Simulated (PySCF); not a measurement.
# FrCl with other numerical set-ups

Which parts of the numerical set-up matter for FrCl? Each run edits the base script.

The runs use PySCF 2.14.0; method and basis as typed in the scripts.

2 further runs of the same task are left out: 2 for a known fault of the program.

## Step 1: The starting structure

FrCl: 2 atoms, charge 0, spin multiplicity 1.

Bond lengths: Fr1–Cl2 2.805 Å.

## Step 2: Base script

The input, input.py:

```python
from pyscf import gto, scf, mp

mol = gto.M(
    atom='Fr 0 0 0; Cl 0 0 2.805',
    basis='jorge-dzp',
    charge=0,
    spin=0,
    verbose=4,
)
mf = scf.UHF(mol)
mf.kernel()
mp.MP2(mf).kernel()
mf.dip_moment()
print('orbital energies (hartree):', [e[max(0, n-3):n+3].round(4) for e, n in zip(mf.mo_energy, mol.nelec)])
```

On the command line:

```console
$ OMP_NUM_THREADS=1 python input.py
```

The log of this run is left out.

In short: E(SCF) = -22924.686697 Eh, 9 cycles, E(MP2) − E(SCF) = -0.27167 Eh, μ = 9.98 D (of the SCF density).

No relativity is included for the heavy element. The bond length is a typed value, not an optimised one.

## Step 3: Cartesian functions on

Variant 1 changes Cartesian functions: off → on.

Changes to input.py since step 2:

```diff
@@ -7,2 +7,3 @@
     spin=0,
+    cart=True,
     verbose=4,
```

On the command line:

```console
$ OMP_NUM_THREADS=1 python input.py
```

Output:

```text
PySCF version 2.14.0

[INPUT] verbose = 4
[INPUT] num. atoms = 2
[INPUT] num. electrons = 104
[INPUT] charge = 0
[INPUT] spin (= nelec alpha-beta = 2S) = 0
[INPUT] symmetry False subgroup None
[INPUT] Mole.unit = angstrom
[INPUT] Cartesian GTO integrals (6d 10f)
[INPUT] Symbol           X                Y                Z      unit          X                Y                Z       unit  Magmom
[INPUT]  1 Fr     0.000000000000   0.000000000000   0.000000000000 AA    0.000000000000   0.000000000000   0.000000000000 Bohr   0.0
[INPUT]  2 Cl     0.000000000000   0.000000000000   2.805000000000 AA    0.000000000000   0.000000000000   5.300681779405 Bohr   0.0

nuclear repulsion = 279.020711212364
number of shells = 33
number of NR pGTOs = 214
number of NR cGTOs = 89
basis = jorge-dzp
ecp = {}

******** <class 'pyscf.scf.uhf.UHF'> ********
method = UHF
initial guess = minao
damping factor = 0
level_shift factor = 0
DIIS = <class 'pyscf.scf.diis.CDIIS'>
diis_start_cycle = 1
diis_space = 8
diis_damp = 0
SCF conv_tol = 1e-09
SCF conv_tol_grad = None
SCF max_cycles = 50
direct_scf = True
direct_scf_tol = 1e-13
number electrons alpha = 52  beta = 52
Set gradient conv threshold to 3.16228e-05
init E= -21833.4641385309
[... the frontier-level lines of each cycle are left out ...]
cycle= 1 E= -22925.3286350781  delta_E= -1.09e+03  |g|= 4.26  |ddm|=   31
cycle= 2 E= -22925.4023086775  delta_E= -0.0737  |g|= 0.126  |ddm|= 1.55
cycle= 3 E= -22925.4064865353  delta_E= -0.00418  |g|= 0.043  |ddm|= 0.185
cycle= 4 E= -22925.4071174592  delta_E= -0.000631  |g|= 0.00318  |ddm|= 0.0399
cycle= 5 E= -22925.4071243505  delta_E= -6.89e-06  |g|= 0.00054  |ddm|= 0.00909
cycle= 6 E= -22925.407124827  delta_E= -4.77e-07  |g|= 9.26e-05  |ddm|= 0.0024
cycle= 7 E= -22925.4071248434  delta_E= -1.64e-08  |g|= 2.93e-05  |ddm|= 0.000332
cycle= 8 E= -22925.4071248453  delta_E= -1.91e-09  |g|= 7.7e-06  |ddm|= 0.000134
cycle= 9 E= -22925.4071248456  delta_E= -2.73e-10  |g|= 2.45e-06  |ddm|= 2.94e-05
Extra cycle  E= -22925.4071248455  delta_E= 1.31e-10  |g|= 1.35e-06  |ddm|= 4.83e-06
converged SCF energy = -22925.4071248455  <S^2> = 1.9554136e-11  2S+1 = 1

******** <class 'pyscf.mp.ump2.UMP2'> ********
nocc = (np.int64(52), np.int64(52)), nmo = (89, 89)
E(UMP2) = -22925.7085108044  E_corr = -0.301385958965835
E(SCS-UMP2) = -22925.7003393992  E_corr = -0.29321455379036
E_corr(same-spin) = -0.0789791503484331
E_corr(oppo-spin) = -0.222406808617402
Dipole moment(X, Y, Z, Debye):  0.00000, -0.00000, -9.91126
orbital energies (hartree): [array([-0.3355, -0.3355, -0.3223,  0.0224,  0.1884,  0.1884]), array([-0.3355, -0.3355, -0.3223,  0.0224,  0.1884,  0.1884])]
```

Run time: 4.3 s. Hardware: 1 thread of Arm Neoverse V2, shared host; peak memory 0.35 GiB.

Outcome: E(SCF) = -22925.407125 Eh (-19.6038 eV from the base), 9 cycles, E(MP2) − E(SCF) = -0.30139 Eh, μ = 9.91 D (of the SCF density).

## Step 4: Crenbl (core potential on)

Variant 2 changes basis set: jorge-dzp → crenbl; core potential: off → on. The core potential changes with it: totals don't compare.

Changes to input.py since step 2:

```diff
@@ -4,3 +4,4 @@
     atom='Fr 0 0 0; Cl 0 0 2.805',
-    basis='jorge-dzp',
+    basis='crenbl',
+    ecp={'Fr': 'crenbl', 'Cl': 'crenbl'},
     charge=0,
```

On the command line:

```console
$ OMP_NUM_THREADS=1 python input.py
```

Output:

```text
PySCF version 2.14.0

[INPUT] verbose = 4
[INPUT] num. atoms = 2
[INPUT] num. electrons = 16
[INPUT] charge = 0
[INPUT] spin (= nelec alpha-beta = 2S) = 0
[INPUT] symmetry False subgroup None
[INPUT] Mole.unit = angstrom
[INPUT] Symbol           X                Y                Z      unit          X                Y                Z       unit  Magmom
[INPUT]  1 Fr     0.000000000000   0.000000000000   0.000000000000 AA    0.000000000000   0.000000000000   0.000000000000 Bohr   0.0
[INPUT]  2 Cl     0.000000000000   0.000000000000   2.805000000000 AA    0.000000000000   0.000000000000   5.300681779405 Bohr   0.0

nuclear repulsion = 11.8852635607701
number of shells = 22
number of NR pGTOs = 56
number of NR cGTOs = 56
basis = crenbl
ecp = {'Fr': 'crenbl', 'Cl': 'crenbl'}

******** <class 'pyscf.scf.uhf.UHF'> ********
method = UHF
initial guess = minao
damping factor = 0
level_shift factor = 0
DIIS = <class 'pyscf.scf.diis.CDIIS'>
diis_start_cycle = 1
diis_space = 8
diis_damp = 0
SCF conv_tol = 1e-09
SCF conv_tol_grad = None
SCF max_cycles = 50
direct_scf = True
direct_scf_tol = 1e-13
number electrons alpha = 8  beta = 8
Set gradient conv threshold to 3.16228e-05
init E= -9.17039277761805
[... the frontier-level lines of each cycle are left out ...]
cycle= 1 E= -33.6877466317138  delta_E= -24.5  |g|= 0.562  |ddm|= 34.5
cycle= 2 E= -33.7446425508061  delta_E= -0.0569  |g|= 0.0813  |ddm|= 3.81
cycle= 3 E= -33.747419941384  delta_E= -0.00278  |g|= 0.0222  |ddm|= 0.81
cycle= 4 E= -33.747747371441  delta_E= -0.000327  |g|= 0.00218  |ddm|= 0.136
cycle= 5 E= -33.7477530951987  delta_E= -5.72e-06  |g|= 0.000369  |ddm|= 0.047
cycle= 6 E= -33.7477533737831  delta_E= -2.79e-07  |g|= 0.000147  |ddm|= 0.00297
cycle= 7 E= -33.7477534215963  delta_E= -4.78e-08  |g|= 4.02e-05  |ddm|= 0.00127
cycle= 8 E= -33.7477534246139  delta_E= -3.02e-09  |g|= 1.05e-05  |ddm|= 0.000342
cycle= 9 E= -33.7477534248231  delta_E= -2.09e-10  |g|= 2.28e-06  |ddm|= 9e-05
Extra cycle  E= -33.7477534248323  delta_E= -9.11e-12  |g|= 1.02e-06  |ddm|= 2.87e-05
converged SCF energy = -33.7477534248323  <S^2> = 6.5991657e-12  2S+1 = 1

******** <class 'pyscf.mp.ump2.UMP2'> ********
nocc = (np.int64(8), np.int64(8)), nmo = (56, 56)
E(UMP2) = -33.9046695087517  E_corr = -0.156916083919439
E(SCS-UMP2) = -33.9007866360814  E_corr = -0.153033211249197
E_corr(same-spin) = -0.0406916416778423
E_corr(oppo-spin) = -0.116224442241597
Dipole moment(X, Y, Z, Debye):  0.00000,  0.00000, -10.00398
orbital energies (hartree): [array([-0.3364, -0.3364, -0.3271,  0.0074,  0.0313,  0.0313]), array([-0.3364, -0.3364, -0.3271,  0.0074,  0.0313,  0.0313])]
```

Run time: 0.93 s. Hardware: 1 thread of Arm Neoverse V2, shared host.

Result: E(SCF) = -33.747753 Eh, 9 cycles, E(MP2) − E(SCF) = -0.15692 Eh, μ = 10.00 D (of the SCF density).

## Step 5: Spin-free X2C on

Variant 3 changes spin-free X2C: off → on.

Changes to input.py since step 2:

```diff
@@ -10,2 +10,3 @@
 mf = scf.UHF(mol)
+mf = mf.sfx2c1e()
 mf.kernel()
```

On the command line:

```console
$ OMP_NUM_THREADS=1 python input.py
```

Output:

```text
PySCF version 2.14.0

[INPUT] verbose = 4
[INPUT] num. atoms = 2
[INPUT] num. electrons = 104
[INPUT] charge = 0
[INPUT] spin (= nelec alpha-beta = 2S) = 0
[INPUT] symmetry False subgroup None
[INPUT] Mole.unit = angstrom
[INPUT] Symbol           X                Y                Z      unit          X                Y                Z       unit  Magmom
[INPUT]  1 Fr     0.000000000000   0.000000000000   0.000000000000 AA    0.000000000000   0.000000000000   0.000000000000 Bohr   0.0
[INPUT]  2 Cl     0.000000000000   0.000000000000   2.805000000000 AA    0.000000000000   0.000000000000   5.300681779405 Bohr   0.0

nuclear repulsion = 279.020711212364
number of shells = 33
number of NR pGTOs = 191
number of NR cGTOs = 81
basis = jorge-dzp
ecp = {}

******** <class 'pyscf.x2c.sfx2c1e.sfX2C1eUHF'> ********
method = sfX2C1eUHF
initial guess = minao
damping factor = 0
level_shift factor = 0
DIIS = <class 'pyscf.scf.diis.CDIIS'>
diis_start_cycle = 1
diis_space = 8
diis_damp = 0
SCF conv_tol = 1e-09
SCF conv_tol_grad = None
SCF max_cycles = 50
direct_scf = True
direct_scf_tol = 1e-13
number electrons alpha = 52  beta = 52

******** <class 'pyscf.x2c.sfx2c1e.SpinFreeX2CHelper'> ********
approx = 1e
xuncontract = 1
Set gradient conv threshold to 3.16228e-05
init E= -24015.6065986407
[... the frontier-level lines of each cycle are left out ...]
cycle= 1 E= -24188.1142608663  delta_E= -173  |g|= 1.36  |ddm|= 2.85
cycle= 2 E= -24188.2009845148  delta_E= -0.0867  |g|= 0.12  |ddm|= 1.56
cycle= 3 E= -24188.2057702446  delta_E= -0.00479  |g|= 0.0368  |ddm|= 0.193
cycle= 4 E= -24188.2062408319  delta_E= -0.000471  |g|= 0.00242  |ddm|= 0.0395
cycle= 5 E= -24188.2062459663  delta_E= -5.13e-06  |g|= 0.000567  |ddm|= 0.0093
cycle= 6 E= -24188.2062464954  delta_E= -5.29e-07  |g|= 0.00012  |ddm|= 0.00252
cycle= 7 E= -24188.2062465222  delta_E= -2.67e-08  |g|= 3.86e-05  |ddm|= 0.000409
cycle= 8 E= -24188.2062465255  delta_E= -3.3e-09  |g|= 1.07e-05  |ddm|= 0.000174
cycle= 9 E= -24188.2062465256  delta_E= -1.89e-10  |g|= 3.34e-06  |ddm|= 4.68e-05
Extra cycle  E= -24188.2062465257  delta_E= -2.55e-11  |g|= 1.87e-06  |ddm|= 6.51e-06
converged SCF energy = -24188.2062465257  <S^2> = 3.5626613e-11  2S+1 = 1

******** <class 'pyscf.mp.ump2.UMP2'> ********
nocc = (np.int64(52), np.int64(52)), nmo = (81, 81)
E(UMP2) = -24188.4849496105  E_corr = -0.278703084867014
E(SCS-UMP2) = -24188.4810685139  E_corr = -0.274821988182676
E_corr(same-spin) = -0.0687942849897
E_corr(oppo-spin) = -0.209908799877314
Dipole moment(X, Y, Z, Debye):  0.00000,  0.00000, -10.16149
orbital energies (hartree): [array([-0.3319, -0.3319, -0.3223,  0.0217,  0.202 ,  0.202 ]), array([-0.3319, -0.3319, -0.3223,  0.0217,  0.202 ,  0.202 ])]
```

Wall time 3.3 s (1 thread of Arm Neoverse V2, shared host).

This run: E(SCF) = -24188.206247 Eh, 9 cycles, E(MP2) − E(SCF) = -0.27870 Eh, μ = 10.16 D (of the SCF density).

## Step 6: Jorge-dzp-dkh (X2C on)

Variant 4 changes basis set: jorge-dzp → jorge-dzp-dkh; spin-free X2C: off → on.

Changes to input.py since step 2:

```diff
@@ -4,3 +4,3 @@
     atom='Fr 0 0 0; Cl 0 0 2.805',
-    basis='jorge-dzp',
+    basis='jorge-dzp-dkh',
     charge=0,
@@ -10,2 +10,3 @@
 mf = scf.UHF(mol)
+mf = mf.sfx2c1e()
 mf.kernel()
```

On the command line:

```console
$ OMP_NUM_THREADS=1 python input.py
```

Output:

```text
PySCF version 2.14.0

[INPUT] verbose = 4
[INPUT] num. atoms = 2
[INPUT] num. electrons = 104
[INPUT] charge = 0
[INPUT] spin (= nelec alpha-beta = 2S) = 0
[INPUT] symmetry False subgroup None
[INPUT] Mole.unit = angstrom
[INPUT] Symbol           X                Y                Z      unit          X                Y                Z       unit  Magmom
[INPUT]  1 Fr     0.000000000000   0.000000000000   0.000000000000 AA    0.000000000000   0.000000000000   0.000000000000 Bohr   0.0
[INPUT]  2 Cl     0.000000000000   0.000000000000   2.805000000000 AA    0.000000000000   0.000000000000   5.300681779405 Bohr   0.0

nuclear repulsion = 279.020711212364
number of shells = 33
number of NR pGTOs = 189
number of NR cGTOs = 81
basis = jorge-dzp-dkh
ecp = {}

******** <class 'pyscf.x2c.sfx2c1e.sfX2C1eUHF'> ********
method = sfX2C1eUHF
initial guess = minao
damping factor = 0
level_shift factor = 0
DIIS = <class 'pyscf.scf.diis.CDIIS'>
diis_start_cycle = 1
diis_space = 8
diis_damp = 0
SCF conv_tol = 1e-09
SCF conv_tol_grad = None
SCF max_cycles = 50
direct_scf = True
direct_scf_tol = 1e-13
number electrons alpha = 52  beta = 52

******** <class 'pyscf.x2c.sfx2c1e.SpinFreeX2CHelper'> ********
approx = 1e
xuncontract = 1
Set gradient conv threshold to 3.16228e-05
init E= -24692.5935870933
[... the frontier-level lines of each cycle are left out ...]
cycle= 1 E= -24704.4741225649  delta_E= -11.9  |g|= 0.357  |ddm|= 1.55
cycle= 2 E= -24704.5191517905  delta_E= -0.045  |g|= 0.111  |ddm|= 0.75
cycle= 3 E= -24704.5236034173  delta_E= -0.00445  |g|= 0.0138  |ddm|= 0.131
cycle= 4 E= -24704.5236825459  delta_E= -7.91e-05  |g|= 0.00202  |ddm|= 0.0249
cycle= 5 E= -24704.5236871714  delta_E= -4.63e-06  |g|= 0.000381  |ddm|= 0.0095
cycle= 6 E= -24704.5236873641  delta_E= -1.93e-07  |g|= 8.39e-05  |ddm|= 0.00157
cycle= 7 E= -24704.5236873751  delta_E= -1.1e-08  |g|= 2.89e-05  |ddm|= 0.00024
cycle= 8 E= -24704.5236873766  delta_E= -1.48e-09  |g|= 1.01e-05  |ddm|= 9.68e-05
cycle= 9 E= -24704.5236873767  delta_E= -1.86e-10  |g|= 3.13e-06  |ddm|= 3.75e-05
Extra cycle  E= -24704.5236873767  delta_E= 4e-11  |g|= 1.71e-06  |ddm|= 6.23e-06
converged SCF energy = -24704.5236873767  <S^2> = 2.8350655e-11  2S+1 = 1

******** <class 'pyscf.mp.ump2.UMP2'> ********
nocc = (np.int64(52), np.int64(52)), nmo = (81, 81)
E(UMP2) = -24704.8192663757  E_corr = -0.29557899900161
E(SCS-UMP2) = -24704.8179563937  E_corr = -0.294269017005639
E_corr(same-spin) = -0.0697220559188003
E_corr(oppo-spin) = -0.22585694308281
Dipole moment(X, Y, Z, Debye):  0.00000,  0.00000, -10.27663
orbital energies (hartree): [array([-0.33  , -0.33  , -0.321 ,  0.0213,  0.2103,  0.2103]), array([-0.33  , -0.33  , -0.321 ,  0.0213,  0.2103,  0.2103])]
```

Wall time 3.3 s (1 thread of Arm Neoverse V2, shared host).

This run: E(SCF) = -24704.523687 Eh, 9 cycles, E(MP2) − E(SCF) = -0.29558 Eh, μ = 10.28 D (of the SCF density).

## Step 7: Side by side

| run | E(SCF) (hartree) | from base (eV) | cycles | gap (eV) | SCF dipole (D) | functions | after the SCF |
| --- | --- | --- | --- | --- | --- | --- | --- |
| base | -22924.686697 | 0 | 9 | 9.44 | 9.98 | 81 | MP2 correlation -7.393 eV |
| Cartesian functions on | -22925.407125 | -19.6038 | 9 | 9.38 | 9.91 | 89 | MP2 correlation -8.201 eV |
| crenbl (core potential on) | -33.747753 | not comparable | 9 | 9.10 | 10.00 | 56 | MP2 correlation -4.270 eV |
| spin-free X2C on | -24188.206247 | -34382.1185 | 9 | 9.36 | 10.16 | 81 | MP2 correlation -7.584 eV |
| jorge-dzp-dkh (X2C on) | -24704.523687 | not comparable | 9 | 9.31 | 10.28 | 81 | MP2 correlation -8.043 eV |

Wall time on 1 thread of Arm Neoverse V2, shared host, start-up included: base 3.3 s; Cartesian functions on 4.3 s; crenbl (core potential on) 0.93 s; spin-free X2C on 3.3 s; jorge-dzp-dkh (X2C on) 3.3 s.

Of the runs whose energies can be compared, “spin-free X2C on” moves the SCF energy most (-34382.118 eV). Scalar relativity lowers the total energy by 34382.12 eV, nearly all of it in the inner shells; a basis contracted without relativity catches only part of it.
